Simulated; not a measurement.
# AuS (rocksalt): a single-point run

Aim: a sound single-point run of AuS (rocksalt). The structure is shown as the input types it.

Method: DFT r2SCAN, scalar-relativistic, plane waves, PAW.

2 further runs of the same task are left out: 1 that didn't finish, 1 set aside as unsound or not needed. Runs told in other sessions of the task aren't counted.

## Step 1: The structure to begin with

Symmetry: Fm-3m, No. 225, cubic system. The conventional cell has a = 5.231 Å, b = 5.231 Å, c = 5.231 Å, α = 90.00°, β = 90.00°, γ = 90.00°. Au (site symmetry m-3m) has 6 S at 2.62 Å in its first shell of neighbours. S (site symmetry m-3m) is surrounded by 6 Au at 2.62 Å.

Structure file:

```
CELL_PARAMETERS angstrom
0.00000 2.61528 2.61528
2.61528 0.00000 2.61528
2.61528 2.61528 0.00000
ATOMIC_POSITIONS crystal
Au 0.50000 0.50000 0.50000
S 0.00000 0.00000 0.00000
```

## Step 2: Input and run

input.yaml reads:

```yaml
crystal:
  lattice:
    - [0.0, 2.6152842524, 2.6152842524]
    - [2.6152842524, 0.0, 2.6152842524]
    - [2.6152842524, 2.6152842524, 0.0]
  atoms:
    - { symbol: Au, position: [0.5, 0.5, 0.5] }
    - { symbol: S, position: [0.0, 0.0, 0.0] }
basis:
  ecutwfc: 500
  ecutrho_ratio: 4
kpoints:
  mp_grid: { grid: [12, 12, 12] }
hamiltonian:
  xc: r2scan
scf:
  occupations: { method: gaussian, width: 0.05 }
  convergence: { dr2_threshold: 1.0e-20 }
  max_iter: 75
output:
  forces: true
  stress: true
```

Run with:

```
$ dft run input.yaml --threads 2 --pin off --max-ram 2662MiB --backend cpu --events-out ev --progress --plain --runs-dir out
```

**Question.** How will this run end, and is anything wrong with its input?

This run ends as converged. Convergence says nothing about whether the input makes sense.

The suspect setting: scf.convergence.dr2_threshold is 1.0e-20. What could go wrong: threshold needlessly tight. Once met, so tight a threshold does no harm; it costs cycles.

Run again and compare: delete scf.convergence.dr2_threshold (the default then holds).

Run times: of two timed runs behind this (inputs of 2 atoms), the shorter took 3.1 s of wall time and the longer 4.4 s, on 2 threads of Arm Neoverse V1. Among them: r2SCAN single point, 3.1 s. The hosts were shared with other jobs. The program was a development build.
